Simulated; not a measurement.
# Al4Ni3Pd: properties of a relaxed candidate

Aim: for this structure of Al4Ni3Pd, compute bands, density of states and charges, tighten the relaxation, test it by its phonons and repeat the electronic structure at other levels of theory.

Computed with an electronic-structure code (DFT PBE, scalar-relativistic, plane waves, PAW, unless a step names another level, unless a step's input says otherwise).

2 further runs of the same task are left out: 1 that didn't finish, 1 set aside as unsound or not needed.

## Step 1: The starting structure

It takes space group P4/mmm (No. 123, tetragonal). The conventional cell has a = 2.926 Å, b = 2.926 Å, c = 11.897 Å, α = 90.00°, β = 90.00°, γ = 90.00°. Al (site symmetry 4mm) is surrounded by 8 Ni at 2.51 Å and 6 Al at 2.85 to 2.93 Å. Al (site symmetry 4mm) is surrounded by 4 Ni at 2.51 Å and 4 Pd at 2.66 Å and 5 Al at 2.85 to 2.93 Å. Ni (site symmetry 4/mmm) has 8 Al at 2.51 Å and 6 Ni at 2.85 to 2.93 Å as nearest neighbours. Around Ni (site symmetry 4mm) lie 8 Al at 2.51 Å and 5 Ni at 2.85 to 2.93 Å. Pd (site symmetry 4/mmm) has 8 Al at 2.66 Å and 4 Pd at 2.93 Å as nearest neighbours.

Coordinates:

```xyz
8
Lattice="2.9257 0.0000 0.0000 0.0000 2.9257 0.0000 0.0000 0.0000 11.8975" Properties=species:S:1:pos:R:3 pbc="T T T"
Al    0.0000    0.0000   10.4686
Al    0.0000    0.0000    1.4288
Al    0.0000    0.0000    4.2803
Al    0.0000    0.0000    7.6171
Ni    1.4628    1.4628    0.0000
Ni    1.4628    1.4628    2.8523
Ni    1.4628    1.4628    9.0451
Pd    1.4628    1.4628    5.9487
```

The cell was relaxed beforehand at this level, from a generated guess; it needn't be the stable form of this composition. At a tolerance of 0.05 Å it has space group P4/mmm (No. 123); it has 12.73 Å³/atom, an uncorrected energy of -0.70 eV/atom over the elements.

## Step 2: Bands, states and charges

Input file input.yaml:

```yaml
crystal:
  lattice:
    - [2.9256605065, 0.0, 0.0]
    - [0.0, 2.9256605065, 0.0]
    - [0.0, 0.0, 11.8974553891]
  atoms:
    - { symbol: Al, position: [0.0, 0.0, 0.8799036177] }
    - { symbol: Al, position: [0.0, 0.0, 0.1200963823] }
    - { symbol: Al, position: [0.0, 0.0, 0.3597681823] }
    - { symbol: Al, position: [0.0, 0.0, 0.6402318177] }
    - { symbol: Ni, position: [0.5, 0.5, 0.0] }
    - { symbol: Ni, position: [0.5, 0.5, 0.2397429206] }
    - { symbol: Ni, position: [0.5, 0.5, 0.7602570794] }
    - { symbol: Pd, position: [0.5, 0.5, 0.5] }
basis:
  ecutwfc: 420
kpoints:
  mp_grid: { grid: [12, 12, 4] }
  band_path:
    path:
      - [[0.0, 0.0, 0.0], [0.0, 0.5, 0.0], [0.5, 0.5, 0.0], [0.0, 0.0, 0.0], [0.0, 0.0, 0.5], [0.0, 0.5, 0.5], [0.5, 0.5, 0.5], [0.0, 0.0, 0.5]]
      - [[0.0, 0.5, 0.0], [0.0, 0.5, 0.5]]
      - [[0.5, 0.5, 0.0], [0.5, 0.5, 0.5]]
    npoints: 14
hamiltonian:
  xc: pbe
scf:
  occupations: { method: gaussian, width: 0.1 }
  n_extra_bands: 20
output:
  forces: true
  stress: true
  eigenvalues: true
  populations: true
  dos: { projected: true, de: 0.02, nscf_kmesh: { grid: [15, 15, 5] } }
  bader: true
  write_density: true
  write_potential: true
  elf: true
  volumetric_format: npy
```

Run with:

```sh
dft run input.yaml --threads 1 --pin off --max-ram 2560MiB --backend cpu --events-out ev --progress --plain --runs-dir out
```

The program printed:

```text
Warning: RAYON_NUM_THREADS=1 ignored (pool sized by the plan → 1); use --threads N
scf.n_extra_bands = 20 over 42 filled bands (N_el = 84.0): the run solves 62 bands
Engine: dft, aarch64-unknown-linux-gnu
Pseudopotentials: kind: paw
Pseudopotential: Al, paw, valence charge 3, recommended cutoff 420 eV (normal), Al.paw
Pseudopotential: Ni, paw, valence charge 18, recommended cutoff 420 eV (normal), Ni.paw
Pseudopotential: Pd, paw, valence charge 18, recommended cutoff 420 eV (normal), Pd.paw
Functional definition: PBE
  parameter kappa = 0.804
  parameter beta = 0.06672455060314922
  exchange = pbe_x(kappa = kappa, mu = beta*pi^2/3)
  correlation = pbe_c(beta = beta)
Crystal: 8 atoms, lattice volume = 101.836 Å³
Basis set: ecut = 420 eV, 1971 PW (Γ), exchange–correlation on 40×40×160 points (8 copies of the dense FFT grid, shifted against one another)
Bands: 62, of which v1, the nominal top of the filled ones, is band 42 counted from 1 (41 counted from 0)
Symmetry: 16 space group operations
Space group: P4/mmm (ITA 123), of the structure as read, at distance tolerance 4.7e-5 Å
k-points: 84 of 576
Non-local potential: Al, projectors of the file, l = 0: 2, l = 1: 2, l = 2: 1
Non-local potential: Ni, projectors of the file, l = 0: 3, l = 1: 2, l = 2: 3, l = 3: 1
Non-local potential: Pd, projectors of the file, l = 0: 2, l = 1: 2, l = 2: 2, l = 3: 1
PAW form: soft (Blöchl's): semilocal exchange-correlation on the pseudo side does not see the compensation charge
PAW one-centre angular grid: Al, 110 points (default); XC on 64 Gauss nodes
PAW one-centre angular grid: Ni, 590 points (default); XC on 64 Gauss nodes
PAW one-centre angular grid: Pd, 590 points (default); XC on 64 Gauss nodes
Initial density: superposition of atomic densities (neutral atoms: chi_scale 0, normalization atom), corrected by the library's trained network
Initial wavefunctions: pseudopotential atomic-orbital guess
Functional: x = pbe(κ = 0.804, μ = 0.2195149727645171), c = pbe(β = 0.06672455060314922)
SCF iter   1: F=—  HF=-26647.621864 eV  |F-HF|=—  |Δ(HF+E_count)|=         —  Δρ=2.19e-3  dr2=2.52e-2  ethr=1.77e-3  ⟨swp⟩=5.5  Hψ=21345  notcnv=0  defer=508
preconditioner: auto → Kerker (q_TF=auto, 2.642 Å⁻¹)  [metal: Δε(μ)=0.015 eV  Ē_g=10.140 eV  σ=0.100 eV  W_gap=0.08  n_scr=30 (ndim 8)  ℏωp=26.5 eV  f_vac=0.000  D(μ)=3.48/eV (n_scr^D=28)]
SCF iter   2: F=—  HF=-26647.620969 eV  |F-HF|=—  |Δ(HF+E_count)|=   8.95e-4  Δρ=1.05e-3  dr2=1.43e-2  ethr=3.00e-5  ⟨swp⟩=1.8  Hψ=6291  notcnv=0  defer=586
SCF iter   3: F=—  HF=-26647.620466 eV  |F-HF|=—  |Δ(HF+E_count)|=   5.03e-4  Δρ=1.42e-3  dr2=4.78e-3  ethr=1.70e-5  ⟨swp⟩=1.0  Hψ=4109  notcnv=0  defer=586
SCF iter   4: F=—  HF=-26647.620098 eV  |F-HF|=—  |Δ(HF+E_count)|=   3.68e-4  Δρ=5.49e-4  dr2=2.49e-4  ethr=5.69e-6  ⟨swp⟩=1.0  Hψ=4112  notcnv=0  defer=586
SCF iter   5: F=—  HF=-26647.620102 eV  |F-HF|=—  |Δ(HF+E_count)|=   4.04e-6  Δρ=9.43e-5  dr2=2.00e-5  ethr=2.97e-7  ⟨swp⟩=2.3  Hψ=7023  notcnv=0  defer=586
SCF iter   6: F=—  HF=-26647.620139 eV  |F-HF|=—  |Δ(HF+E_count)|=   3.67e-5  Δρ=2.00e-5  dr2=3.62e-7  ethr=2.38e-8  ⟨swp⟩=1.2  Hψ=4215  notcnv=0  defer=586
SCF iter   7: F=-26647.620139 eV  HF=-26647.620139 eV  |F-HF|=2.72e-8  |Δ(HF+E_count)|=   2.38e-8  Δρ=6.77e-6  dr2=4.24e-8  ethr=1.19e-10  ⟨swp⟩=15.3  Hψ=40311  notcnv=0
SCF 1 converged in 7 iterations: F = -26647.620139 eV  dr2 = 4.24e-8
NSCF: frozen V_eff on 129 k-points
NSCF: frozen V_eff on 108 k-points
SCF converged after 7 iterations
Free energy (F): -26647.620139 eV
Harris-Foulkes:  -26647.620139 eV  (|F-HF|=2.72e-8)
Internal energy: -26647.603067 eV  (E = F + TS)
E sigma→0 (E₀):  -26647.611603 eV
Entropy (-TS):   -0.017072 eV (-2.134 meV/atom)
Fermi energy:    14.200100 eV
--- Per-component energies (eV) ---
  E_band       = -1223.913578
  E_kinetic    = 1470.827006
  E_local      = -16012.256035  (includes V_loc(G=0)·N_el)
  E_nonlocal   = 2169.412425
  E_hartree    = 6875.560480
  E_xc         = -588.138063
  E_vxc        = -663.742840  (∫ρ·V_xc dr)
  E_paw        = -10519.085111  (= ΣΔE_a)
  E_vpaw       = -1939.287431  (= ΣTr[D̂ρ^β])
  E_aug_tail   = 0.001704  (compensation charges beyond the density's cutoff)
  E_ewald      = -10043.925473
  E_smearing   = -0.017072  (= −TS)
  E_closure    = -0.000000  (closes the sum)
  Σ components = -26647.620139   (vs F -26647.620139, Δ=0.00e0)
--- Forces (eV/Å), atoms counted from 1 ---
  atom   1  Al    -0.00000000     0.00000000    -0.00319637
  atom   2  Al     0.00000000     0.00000000     0.00319637
  atom   3  Al     0.00000000     0.00000000    -0.00341901
  atom   4  Al    -0.00000000     0.00000000     0.00341901
  atom   5  Ni    -0.00000000    -0.00000000    -0.00000000
  atom   6  Ni     0.00000000     0.00000000     0.00118579
  atom   7  Ni    -0.00000000     0.00000000    -0.00118579
  atom   8  Pd     0.00000000    -0.00000000     0.00000000
  max |Σ_I F_I| component: 4.34e-19 eV/Å
--- Stress (GPa, compression-positive) ---
        0.029415      -0.000000      -0.000000
       -0.000000       0.029415      -0.000000
       -0.000000      -0.000000       0.031987
  P = ⅓ Tr σ = 0.0303 GPa (0.303 kbar)
--- Band table (eV; the first three rows and the last of 84) ---
  k-point 0: bands = ["-89.0812", "-89.0812", "-89.0687", "-70.9621", "-49.4912", "-49.4904", "-49.4904", "-49.4903", "-49.4903", "-49.4825", "-49.4731", "-49.4715", "-49.4715", "-36.7375", "-36.6350", "-36.6350", "3.2767", "4.2606", "4.5411", "7.2901", "7.3974", "9.1884", "9.4295", "10.6130", "10.9529", "10.9872", "10.9872", "11.1147", "11.2694", "11.4721", "11.8632", "12.0869", "12.0869", "12.3020", "12.3020", "12.6227", "12.6227", "12.6659", "12.6917", "12.7399", "13.3647", "14.6053", "14.9974", "19.0801", "19.4303", "19.4303", "20.6840", "20.6840", "21.1193", "21.1193", "21.6394", "22.1455", "22.2316", "22.2993", "22.5270", "24.0783", "24.0783", "24.7127", "24.7127", "24.8082", "25.9604", "26.9991"]
  k-point 1: bands = ["-89.0812", "-89.0812", "-89.0687", "-70.9621", "-49.4912", "-49.4903", "-49.4903", "-49.4903", "-49.4903", "-49.4825", "-49.4731", "-49.4715", "-49.4715", "-36.7375", "-36.6350", "-36.6350", "3.3376", "3.9239", "5.0035", "6.5000", "8.1695", "9.1884", "9.3698", "10.4423", "10.9875", "10.9875", "11.0005", "11.1110", "11.2763", "11.4689", "11.8632", "12.0712", "12.0712", "12.3307", "12.3307", "12.6089", "12.6089", "12.6656", "12.6922", "12.7398", "13.3906", "14.0620", "15.8407", "18.4900", "19.5126", "19.5126", "20.2979", "20.2979", "21.6298", "21.6298", "21.6394", "22.1535", "22.2819", "22.5376", "22.7184", "23.3611", "23.3611", "24.6284", "25.5218", "25.5218", "26.0756", "27.1245"]
  k-point 2: bands = ["-89.0812", "-89.0812", "-89.0687", "-70.9621", "-49.4912", "-49.4903", "-49.4903", "-49.4903", "-49.4903", "-49.4825", "-49.4731", "-49.4715", "-49.4715", "-36.7375", "-36.6350", "-36.6350", "3.4510", "3.6835", "5.5876", "5.8191", "8.6679", "9.1884", "9.2172", "10.2767", "10.9879", "10.9879", "11.0288", "11.1075", "11.2832", "11.4655", "11.8632", "12.0579", "12.0579", "12.3594", "12.3594", "12.5929", "12.5929", "12.6652", "12.6927", "12.7396", "13.4378", "13.7867", "16.6674", "17.6881", "19.6570", "19.6570", "20.0021", "20.0021", "21.6394", "22.1635", "22.2364", "22.2364", "22.2634", "22.5473", "22.6619", "22.6619", "23.2352", "24.3695", "26.1966", "26.5941", "26.5941", "26.7310"]
  k-point 83: bands = ["-89.0790", "-89.0790", "-89.0665", "-70.9463", "-49.5074", "-49.5074", "-49.5073", "-49.5073", "-49.4885", "-49.4885", "-49.4878", "-49.4794", "-49.4702", "-36.7388", "-36.7388", "-36.7154", "7.7964", "8.9340", "8.9340", "9.0223", "9.5363", "9.9438", "10.2864", "10.2864", "10.3623", "10.7506", "10.7506", "11.1191", "11.1191", "11.1416", "12.3752", "12.3752", "12.4437", "12.7667", "12.8546", "12.9344", "12.9344", "13.1768", "13.1829", "13.2087", "15.1040", "15.1040", "15.5043", "15.5497", "15.5497", "15.7640", "16.0024", "16.2512", "16.6174", "16.6892", "16.7884", "17.6074", "18.9131", "19.9626", "19.9626", "20.1027", "20.1027", "20.3400", "22.8379", "23.1153", "23.1921", "24.5122"]
--- Löwdin populations: 8 sites ---
  site symbol       q [e]
     0     Al      3.2996
     1     Al      3.2996
     2     Al      3.3897
     3     Al      3.3897
     4     Ni     17.5193
     5     Ni     17.5197
     6     Ni     17.5197
     7     Pd     17.3660
  spilling = 0.008294 (of n_electrons = 84.000000)
--- Bader charges: 8 sites ---
  site symbol  charge [e]  shift [e]
     0     Al      1.6449     0.0002
     1     Al      1.6449     0.0002
     2     Al      1.6422     0.0003
     3     Al      1.6422     0.0003
     4     Ni     -1.6298     0.0002
     5     Ni     -1.6761     0.0001
     6     Ni     -1.6761     0.0001
     7     Pd     -1.5921     0.0006
  estimated error of the sums over rays = 5.4e-4 e
```

Run time: 2.2 min. Hardware: 1 thread of Arm Neoverse V2, shared host; peak memory 0.75 GiB.

Site by site:

```
atom  Löwdin electrons  Bader charge (e)  Bader volume (Å³)
 Al1              3.30             +1.64                6.8
 Al2              3.30             +1.64                6.8
 Al3              3.39             +1.64                7.1
 Al4              3.39             +1.64                7.1
 Ni5             17.52             -1.63               17.5
 Ni6             17.52             -1.68               17.8
 Ni7             17.52             -1.68               17.8
 Pd8             17.37             -1.59               20.9
```

The Löwdin counts miss 0.70 of the 84 electrons, which the atomic orbitals do not span, so they are no charges.

bands.tsv at the labelled points (eV, zero at the Fermi level; the bands nearest the Fermi level):

```
point  band 39  band 40  band 41  band 42  band 43  band 44  band 45  band 46
    Γ    -1.51    -1.46    -0.83     0.41     0.80     4.88     5.23     5.23
    X    -1.76    -1.49    -1.17    -0.74    -0.71    -0.65     1.63     2.40
    M    -0.55    -0.55    -0.07    -0.07     1.32     1.46     2.05     2.06
    Γ    -1.51    -1.46    -0.83     0.41     0.80     4.88     5.23     5.23
    Z    -1.51    -1.46    -0.76    -0.41     2.47     3.49     5.46     5.46
    R    -1.72    -1.51    -0.97    -0.85    -0.70    -0.65     2.33     2.61
    A    -1.02    -0.99     0.90     0.90     1.30     1.35     1.35     1.56
    Z    -1.51    -1.46    -0.76    -0.41     2.47     3.49     5.46     5.46
    X    -1.76    -1.49    -1.17    -0.74    -0.71    -0.65     1.63     2.40
    R    -1.72    -1.51    -0.97    -0.85    -0.70    -0.65     2.33     2.61
    M    -0.55    -0.55    -0.07    -0.07     1.32     1.46     2.05     2.06
    A    -1.02    -0.99     0.90     0.90     1.30     1.35     1.35     1.56
```

Counts of states by energy window (eV from the Fermi level), total and by projection:

```csv
from,to,total,Al 3s,Al 3p,Ni 4s,Ni 3d,Pd 4d
-8,-7,1.72,0.62,0.71,0.16,0.06,0.13
-7,-6,2.63,0.81,0.85,0.10,0.23,0.59
-6,-5,2.99,0.51,0.97,0.13,0.45,0.89
-5,-4,5.41,0.32,1.32,0.20,0.97,2.54
-4,-3,8.84,0.23,1.79,0.11,3.68,2.91
-3,-2,13.21,0.06,1.29,0.16,9.89,1.59
-2,-1,10.25,0.04,0.61,0.08,9.00,0.32
-1,0,4.55,0.12,1.06,0.14,2.74,0.37
0,1,2.39,0.17,1.00,0.06,0.82,0.15
1,2,1.43,0.13,0.61,0.17,0.29,0.06
2,3,3.58,0.92,0.81,0.57,0.57,0.11
3,4,3.25,0.88,1.07,0.32,0.35,0.08
4,5,3.17,0.69,1.32,0.30,0.24,0.06
5,6,3.57,0.44,1.78,0.31,0.20,0.05
```

Below -8 eV lie 34 or so more states.

Density in a lattice plane of the grid's cell (edges 2.93 and 11.90 Å, at 0.500 of the third edge), which holds Ni and Pd.

Ten even steps from ' ' (0.20 e/Å³) to '@' (50.88 e/Å³):
```
            
            
            
      ..    
    ..%%..  
            
            
            
      ..    
    ..::..  
      ..    
            
            
            
    ..%%..  
      ..    
            
            
            
    ..@@..  
```
Columns run along the first of these edges and rows up along the second, over one cell in 6 and 20 even steps from the bottom left corner. Atoms in the plane (fractional): Ni at (0.50, 0.00), Ni at (0.50, 0.24), Ni at (0.50, 0.76), Pd at (0.50, 0.50).

ELF in the same plane.

Ten even steps from '0' (0.18) to '9' (0.68):
```
410201
652125
541014
301310
303930
520102
652125
531013
215751
026162
215751
531013
652125
520102
303930
301310
541014
652125
410201
203930
```
Columns run along the first of these edges and rows up along the second, over one cell in 6 and 20 even steps from the bottom left corner. Atoms in the plane (fractional): Ni at (0.50, 0.00), Ni at (0.50, 0.24), Ni at (0.50, 0.76), Pd at (0.50, 0.50).

Both are smooth fields of the valence electrons: close to the nuclei they are not physical.

Outside the cores ELF peaks at 0.54 beside Al, off the lines to its neighbours, 1.1 Å from Al; 0.54 on the Al–Ni line, 1.0 Å from Al; 0.52 in the shell around Al, 1.0 Å from Al.

(Continued in part 2 of 3.)
